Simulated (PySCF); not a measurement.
# RbH: changing the method

Aim: see what other levels and later steps give for RbH.

Program: PySCF 2.14.0. Level of theory: method and basis as typed in the scripts. These are calculated values, not measurements.

4 further runs of the same task are left out: 3 for a known fault of the program, 1 that didn't finish.

**1. Where the work starts**

RbH: 2 atoms, charge 0, spin multiplicity 1.

Bond lengths: Rb1–H2 2.737 Å.

**2. Base script**

The input, input.py:

```python
from pyscf import gto, scf, mp

mol = gto.M(
    atom='Rb 0 0 0; H 0 0 2.737',
    basis='lanl2dz',
    ecp={'Rb': 'lanl2dz'},
    charge=0,
    spin=0,
    verbose=4,
)
mf = scf.RHF(mol)
mf.kernel()
mp.MP2(mf).kernel()
mf.dip_moment()
print('orbital energies (hartree):', mf.mo_energy[..., max(0, mol.nelec[1]-3):mol.nelec[0]+3].round(4))
```

On the command line:

```
$ python input.py
```

Log:

```text
PySCF version 2.14.0

[INPUT] verbose = 4
[INPUT] num. atoms = 2
[INPUT] num. electrons = 10
[INPUT] charge = 0
[INPUT] spin (= nelec alpha-beta = 2S) = 0
[INPUT] symmetry False subgroup None
[INPUT] Mole.unit = angstrom
[INPUT] Symbol           X                Y                Z      unit          X                Y                Z       unit  Magmom
[INPUT]  1 Rb     0.000000000000   0.000000000000   0.000000000000 AA    0.000000000000   0.000000000000   0.000000000000 Bohr   0.0
[INPUT]  2 H      0.000000000000   0.000000000000   2.737000000000 AA    0.000000000000   0.000000000000   5.172180402935 Bohr   0.0

nuclear repulsion = 1.74007851599562
number of shells = 7
number of NR pGTOs = 27
number of NR cGTOs = 14
basis = lanl2dz
ecp = {'Rb': 'lanl2dz'}

******** <class 'pyscf.scf.hf.RHF'> ********
method = RHF
initial guess = minao
damping factor = 0
level_shift factor = 0
DIIS = <class 'pyscf.scf.diis.CDIIS'>
diis_start_cycle = 1
diis_space = 8
diis_damp = 0
SCF conv_tol = 1e-09
SCF conv_tol_grad = None
SCF max_cycles = 50
direct_scf = True
direct_scf_tol = 1e-13
Set gradient conv threshold to 3.16228e-05
Initial guess from minao.
init E= -23.9680056827636
  HOMO = -0.210071991900989  LUMO = -0.0160625571873905  gap/eV = 5.27927
cycle= 1 E= -24.0745651940376  delta_E= -0.107  |g|= 0.152  |ddm|= 1.15
  HOMO = -0.168184555478025  LUMO = -0.00702160879029501  gap/eV = 4.38547
cycle= 2 E= -24.091728377836  delta_E= -0.0172  |g|= 0.0131  |ddm|= 0.303
  HOMO = -0.210802383514598  LUMO = -0.00536678507891342  gap/eV = 5.59019
cycle= 3 E= -24.0919557476784  delta_E= -0.000227  |g|= 0.0037  |ddm|= 0.0497
  HOMO = -0.212369576323294  LUMO = -0.00529038432672113  gap/eV = 5.63491
cycle= 4 E= -24.091985409955  delta_E= -2.97e-05  |g|= 0.00078  |ddm|= 0.02
  HOMO = -0.212241423215516  LUMO = -0.00535333054963649  gap/eV = 5.62971
cycle= 5 E= -24.0919876861501  delta_E= -2.28e-06  |g|= 0.000109  |ddm|= 0.00526
  HOMO = -0.212121727946151  LUMO = -0.00537232577535818  gap/eV = 5.62594
cycle= 6 E= -24.0919877198413  delta_E= -3.37e-08  |g|= 6.77e-06  |ddm|= 0.000594
  HOMO = -0.212126811256991  LUMO = -0.00537262571773822  gap/eV = 5.62607
cycle= 7 E= -24.0919877199601  delta_E= -1.19e-10  |g|= 1.75e-06  |ddm|= 4.7e-05
  HOMO = -0.21212746193221  LUMO = -0.00537274027958645  gap/eV = 5.62608
Extra cycle  E= -24.0919877199665  delta_E= -6.39e-12  |g|= 5.84e-07  |ddm|= 1.17e-05
converged SCF energy = -24.0919877199665

******** <class 'pyscf.mp.mp2.RMP2'> ********
nocc = 5, nmo = 14
E(RMP2) = -24.1069993129386  E_corr = -0.0150115929721234
E(SCS-RMP2) = -24.1098520898206  E_corr = -0.0178643698541256
E_corr(same-spin) = -0.00017254812971817
E_corr(oppo-spin) = -0.0148390448424052
Dipole moment(X, Y, Z, Debye):  0.00000,  0.00000, -10.45988
orbital energies (hartree): [-0.8013 -0.7941 -0.2121 -0.0054  0.02    0.02  ]
```

Run time: 0.92 s. Hardware: 1 thread, shared host.

It gives: E(SCF) = -24.091988 Eh, 7 cycles, E(MP2) − E(SCF) = -0.01501 Eh, μ = 10.46 D (of the SCF density).

The bond length is a typed value, not an optimised one.

**3. Population analysis**

Edit 1 changes step after the SCF: mp2 → analyze.

input.py, as its differences from that of step 2:

```diff
@@ -1,2 +1,2 @@
-from pyscf import gto, scf, mp
+from pyscf import gto, scf
 
@@ -12,3 +12,3 @@
 mf.kernel()
-mp.MP2(mf).kernel()
+mf.mulliken_pop()
 mf.dip_moment()
```

On the command line:

```
$ python input.py
```

Log:

```text
[... 36 set-up lines left out, the same as in an earlier log ...]
init E= -23.9680056827636
  HOMO = -0.210071991900989  LUMO = -0.0160625571873905  gap/eV = 5.27927
cycle= 1 E= -24.0745651940376  delta_E= -0.107  |g|= 0.152  |ddm|= 1.15
  HOMO = -0.168184555478025  LUMO = -0.00702160879029501  gap/eV = 4.38547
cycle= 2 E= -24.091728377836  delta_E= -0.0172  |g|= 0.0131  |ddm|= 0.303
  HOMO = -0.210802383514598  LUMO = -0.00536678507891342  gap/eV = 5.59019
cycle= 3 E= -24.0919557476784  delta_E= -0.000227  |g|= 0.0037  |ddm|= 0.0497
  HOMO = -0.212369576323294  LUMO = -0.00529038432672113  gap/eV = 5.63491
cycle= 4 E= -24.091985409955  delta_E= -2.97e-05  |g|= 0.00078  |ddm|= 0.02
  HOMO = -0.212241423215516  LUMO = -0.00535333054963649  gap/eV = 5.62971
cycle= 5 E= -24.0919876861501  delta_E= -2.28e-06  |g|= 0.000109  |ddm|= 0.00526
  HOMO = -0.212121727946151  LUMO = -0.00537232577535818  gap/eV = 5.62594
cycle= 6 E= -24.0919877198413  delta_E= -3.37e-08  |g|= 6.77e-06  |ddm|= 0.000594
  HOMO = -0.212126811256991  LUMO = -0.00537262571773822  gap/eV = 5.62607
cycle= 7 E= -24.0919877199601  delta_E= -1.19e-10  |g|= 1.75e-06  |ddm|= 4.7e-05
  HOMO = -0.21212746193221  LUMO = -0.00537274027958645  gap/eV = 5.62608
Extra cycle  E= -24.0919877199665  delta_E= -6.39e-12  |g|= 5.84e-07  |ddm|= 1.17e-05
converged SCF energy = -24.0919877199665
 ** Mulliken pop  **
pop of  0 Rb 4s           2.00522
pop of  0 Rb 5s           0.25443
pop of  0 Rb 6s           0.15810
pop of  0 Rb 4px          1.99451
pop of  0 Rb 4py          1.99451
pop of  0 Rb 4pz          1.99468
pop of  0 Rb 5px          0.00699
pop of  0 Rb 5py          0.00699
pop of  0 Rb 5pz          0.22763
pop of  0 Rb 6px         -0.00150
pop of  0 Rb 6py         -0.00150
pop of  0 Rb 6pz          0.01094
pop of  1 H 1s            0.34624
pop of  1 H 2s            1.00277
 ** Mulliken atomic charges  **
charge of    0Rb =      0.34901
charge of    1H =     -0.34901
Dipole moment(X, Y, Z, Debye):  0.00000,  0.00000, -10.45988
orbital energies (hartree): [-0.8013 -0.7941 -0.2121 -0.0054  0.02    0.02  ]
```

Wall time 0.71 s (1 thread, shared host).

This run: E(SCF) = -24.091988 Eh (no change), 7 cycles, μ = 10.46 D.

**4. EOM-EA**

Edit 2 changes step after the SCF: mp2 → eomea; number of roots: none → 3.

input.py, as its differences from that of step 2:

```diff
@@ -1,2 +1,2 @@
-from pyscf import gto, scf, mp
+from pyscf import gto, scf, cc
 
@@ -12,3 +12,6 @@
 mf.kernel()
-mp.MP2(mf).kernel()
+mycc = cc.CCSD(mf)
+mycc.kernel()
+e = mycc.eaccsd(nroots=3)[0]
+print('roots (eV) =', (e*27.211386).round(3))
 mf.dip_moment()
```

On the command line:

```
$ python input.py
```

Log:

```text
[... 36 set-up lines left out, the same as in an earlier log ...]
init E= -23.9680056827636
  HOMO = -0.210071991900989  LUMO = -0.0160625571873905  gap/eV = 5.27927
cycle= 1 E= -24.0745651940376  delta_E= -0.107  |g|= 0.152  |ddm|= 1.15
  HOMO = -0.168184555478025  LUMO = -0.00702160879029501  gap/eV = 4.38547
cycle= 2 E= -24.091728377836  delta_E= -0.0172  |g|= 0.0131  |ddm|= 0.303
  HOMO = -0.210802383514598  LUMO = -0.00536678507891342  gap/eV = 5.59019
cycle= 3 E= -24.0919557476784  delta_E= -0.000227  |g|= 0.0037  |ddm|= 0.0497
  HOMO = -0.212369576323294  LUMO = -0.00529038432672113  gap/eV = 5.63491
cycle= 4 E= -24.091985409955  delta_E= -2.97e-05  |g|= 0.00078  |ddm|= 0.02
  HOMO = -0.212241423215516  LUMO = -0.00535333054963649  gap/eV = 5.62971
cycle= 5 E= -24.0919876861501  delta_E= -2.28e-06  |g|= 0.000109  |ddm|= 0.00526
  HOMO = -0.212121727946151  LUMO = -0.00537232577535818  gap/eV = 5.62594
cycle= 6 E= -24.0919877198413  delta_E= -3.37e-08  |g|= 6.77e-06  |ddm|= 0.000594
  HOMO = -0.212126811256991  LUMO = -0.00537262571773822  gap/eV = 5.62607
cycle= 7 E= -24.0919877199601  delta_E= -1.19e-10  |g|= 1.75e-06  |ddm|= 4.7e-05
  HOMO = -0.21212746193221  LUMO = -0.00537274027958645  gap/eV = 5.62608
Extra cycle  E= -24.0919877199665  delta_E= -6.39e-12  |g|= 5.84e-07  |ddm|= 1.17e-05
converged SCF energy = -24.0919877199665

******** <class 'pyscf.cc.ccsd.CCSD'> ********
CC2 = 0
CCSD nocc = 5, nmo = 14
max_cycle = 50
direct = 0
conv_tol = 1e-07
conv_tol_normt = 1e-05
diis_space = 6
diis_start_cycle = 0
diis_start_energy_diff = 1e+09
Init t2, MP2 energy = -24.1069993127268  E_corr(MP2) -0.0150115927603447
Init E_corr(CCSD) = -0.0150115927609088
cycle = 1  E_corr(CCSD) = -0.0198381699046995  dE = -0.00482657714  norm(t1,t2) = 0.0512611
cycle = 2  E_corr(CCSD) = -0.0224145116190774  dE = -0.00257634171  norm(t1,t2) = 0.0337299
cycle = 3  E_corr(CCSD) = -0.0255846456454084  dE = -0.00317013403  norm(t1,t2) = 0.0233239
cycle = 4  E_corr(CCSD) = -0.0265252864500746  dE = -0.000940640805  norm(t1,t2) = 0.0120093
cycle = 5  E_corr(CCSD) = -0.0263150118277884  dE = 0.000210274622  norm(t1,t2) = 0.00584128
cycle = 6  E_corr(CCSD) = -0.0264350643212526  dE = -0.000120052493  norm(t1,t2) = 0.00264431
cycle = 7  E_corr(CCSD) = -0.026512970483051  dE = -7.79061618e-05  norm(t1,t2) = 0.000739216
cycle = 8  E_corr(CCSD) = -0.0265060687515804  dE = 6.90173147e-06  norm(t1,t2) = 0.000388669
cycle = 9  E_corr(CCSD) = -0.0265127172332647  dE = -6.64848168e-06  norm(t1,t2) = 0.000119957
cycle = 10  E_corr(CCSD) = -0.0265121273703331  dE = 5.89862932e-07  norm(t1,t2) = 5.00466e-05
cycle = 11  E_corr(CCSD) = -0.0265115340186894  dE = 5.93351644e-07  norm(t1,t2) = 1.04714e-05
cycle = 12  E_corr(CCSD) = -0.0265110838211066  dE = 4.50197583e-07  norm(t1,t2) = 4.23916e-06
cycle = 13  E_corr(CCSD) = -0.0265107296368997  dE = 3.54184207e-07  norm(t1,t2) = 2.14266e-06
cycle = 14  E_corr(CCSD) = -0.0265107087848985  dE = 2.08520012e-08  norm(t1,t2) = 2.55922e-07
CCSD converged
E(CCSD) = -24.11849842875137  E_corr = -0.02651070878489853

******** <class 'pyscf.cc.eom_rccsd.EOMEA'> ********
max_space = 20
max_cycle = 50
conv_tol = 1e-07
partition = None
EOM-CCSD root 0 E = -0.005083587739702498  qpwt = 0.988267  conv = True
EOM-CCSD root 1 E = 0.01860380554528943  qpwt = 0.989368  conv = True
EOM-CCSD root 2 E = 0.01860383232903691  qpwt = 0.989368  conv = True
roots (eV) = [-0.138  0.506  0.506]
Dipole moment(X, Y, Z, Debye):  0.00000,  0.00000, -10.45988
orbital energies (hartree): [-0.8013 -0.7941 -0.2121 -0.0054  0.02    0.02  ]
```

It took 0.94 s on 1 thread, shared host.

Outcome: E(SCF) = -24.091988 Eh (no change), 7 cycles, E(CCSD) − E(SCF) = -0.02651 Eh, μ = 10.46 D, attachment roots -0.138, 0.506, 0.506 eV.

Positive EA roots mean that the added electron is unbound.

(Continued in part 2 of 3.)
